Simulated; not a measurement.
# MnNiGe: the cost of one run

Method: DFT PBE, scalar-relativistic, plane waves, PAW.

## (1) The starting structure

The structure is hexagonal, space group P-6m2 (No. 187). The conventional cell has a = 3.417 Å, b = 3.417 Å, c = 4.012 Å, α = 90.00°, β = 90.00°, γ = 120.00°. Mn (site symmetry -6m2) is surrounded by 2 Ge at 2.01 Å. Ni (site symmetry -6m2) has 3 Ge at 1.97 Å as nearest neighbours. Ge (site symmetry -6m2) is surrounded by 3 Ni at 1.97 Å and 2 Mn at 2.01 Å.

Coordinates:

```cif
data_structure
_symmetry_space_group_name_H-M 'P-6m2'
_symmetry_Int_Tables_number 187
_cell_length_a 3.4169
_cell_length_b 3.4169
_cell_length_c 4.0125
_cell_angle_alpha 90.000
_cell_angle_beta 90.000
_cell_angle_gamma 120.000
_cell_volume 40.57
loop_
_atom_site_label
_atom_site_type_symbol
_atom_site_symmetry_multiplicity
_atom_site_Wyckoff_symbol
_atom_site_fract_x
_atom_site_fract_y
_atom_site_fract_z
_atom_site_occupancy
Mn1 Mn 1 b 0.00000 0.00000 0.50000 1
Ni1 Ni 1 e 0.66667 0.33333 0.00000 1
Ge1 Ge 1 a 0.00000 0.00000 0.00000 1
```

The cell is invented: random cell by space group and Wyckoff sites (P-6m2, No. 187). Its size is a rough estimate.

## (2) Probe: one point on a coarse mesh

Input file input.yaml:

```yaml
crystal:
  lattice:
    - [3.41692098, 0.0, 0.0]
    - [-1.70846049, 2.95914037, 0.0]
    - [0.0, 0.0, 4.01249258]
  atoms:
    - { symbol: Mn, position: [0.33333333, 0.66666667, 0.5], spin: 4.0 }
    - { symbol: Ni, position: [0.0, 0.0, 0.0], spin: -2.0 }
    - { symbol: Ge, position: [0.33333333, 0.66666667, 0.0] }
basis:
  ecutwfc: 420
kpoints:
  mp_grid: { grid: [6, 6, 4] }
hamiltonian:
  xc: pbe
scf:
  occupations: { method: gaussian, width: 0.1 }
  lower_state_search: "off"
output:
  forces: true
  stress: true
  eigenvalues: true
  populations: true
magnetization:
  spin_polarized: true
```

Run with:

```bash
dft run input.yaml --threads 1 --pin off --max-ram 2560MiB --backend cpu --events-out ev --progress --plain --runs-dir out
```

What time and memory should one allow on 1 thread of Intel Xeon at 2.70GHz, shared host?

About 9.8 s, with a peak of 0.4 GiB.
